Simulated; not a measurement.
**V3As: a trial structure relaxed**

Where does V3As go from the start given, Ni3Sn (D0_19) type (P6_3/mmc, No. 194)?

Computed with an electronic-structure code (DFT PBE, scalar-relativistic, plane waves, PAW, unless a step's input says otherwise).

1 further run of the same task is left out (it didn't finish).

### Step 1. The structure to begin with

The structure is hexagonal, space group P6_3/mmc (No. 194). Conventional cell: a = 5.332 Å, b = 5.332 Å, c = 4.280 Å, α = 90.00°, β = 90.00°, γ = 120.00°. V (site symmetry mm2) has 4 As at 2.63 to 2.67 Å and 8 V at 2.64 to 2.67 Å as nearest neighbours. As (site symmetry -6m2) has 12 V at 2.63 to 2.67 Å as nearest neighbours.

Coordinates:

```cif
data_structure
_symmetry_space_group_name_H-M 'P6_3/mmc'
_symmetry_Int_Tables_number 194
_cell_length_a 5.3324
_cell_length_b 5.3324
_cell_length_c 4.2801
_cell_angle_alpha 90.000
_cell_angle_beta 90.000
_cell_angle_gamma 120.000
_cell_volume 105.40
loop_
_atom_site_label
_atom_site_type_symbol
_atom_site_symmetry_multiplicity
_atom_site_Wyckoff_symbol
_atom_site_fract_x
_atom_site_fract_y
_atom_site_fract_z
_atom_site_occupancy
V1 V 6 h 0.83300 0.66600 0.25000 1
As1 As 2 c 0.33333 0.66667 0.25000 1
```

(A quick probe on a coarse mesh, which set the mesh and smearing, is not shown.)

### Step 3. A loose first relaxation

The input, input.yaml:

```yaml
crystal:
  lattice:
    - [5.3324174971, 0.0, 0.0]
    - [-2.6662087485, 4.618009016, 0.0]
    - [0.0, 0.0, 4.2800877924]
  atoms:
    - { symbol: V, position: [0.833, 0.666, 0.25] }
    - { symbol: V, position: [0.167, 0.833, 0.75] }
    - { symbol: V, position: [0.334, 0.167, 0.25] }
    - { symbol: V, position: [0.167, 0.334, 0.75] }
    - { symbol: V, position: [0.833, 0.167, 0.25] }
    - { symbol: V, position: [0.666, 0.833, 0.75] }
    - { symbol: As, position: [0.3333333333, 0.6666666667, 0.25] }
    - { symbol: As, position: [0.6666666667, 0.3333333333, 0.75] }
basis:
  ecutwfc: 420
kpoints:
  mp_grid: { grid: [6, 6, 4] }
hamiltonian:
  xc: pbe
scf:
  occupations: { method: gaussian, width: 0.1 }
  lower_state_search: "off"
output:
  forces: true
  stress: true
  eigenvalues: true
relax:
  adjacent_minimum: "off"
  f_tol: 0.04
  max_steps: 70
  cell: { stress_tol: 0.4 }
```

On the command line:

```
dft run input.yaml --threads 1 --pin off --max-ram 2560MiB --backend cpu --events-out ev --progress --plain --runs-dir out
```

Further runs follow: relaxing cell and atoms.

Before running it: what results should come out?

**Answer**, as computed:

Formation energies count from the elements, computed with the same settings in runs not shown here.

```
                          quantity                                                                       value
                              cell  a = 5.300 Å, b = 5.300 Å, c = 4.464 Å, α = 90.00°, β = 90.00°, γ = 120.00°
                       space group                                                          P6_3/mmc (No. 194)
                            volume                                                               13.58 Å³/atom
                   gap on the mesh                                                                none (metal)
formation energy from the elements                                                              -0.260 eV/atom
```

What this shows: The space group stayed P6_3/mmc, and from the first guess the volume went from 13.17 to 13.58 Å³/atom. With -0.26 eV/atom it lies under the elements, which doesn't yet make it stable against other compounds of them.
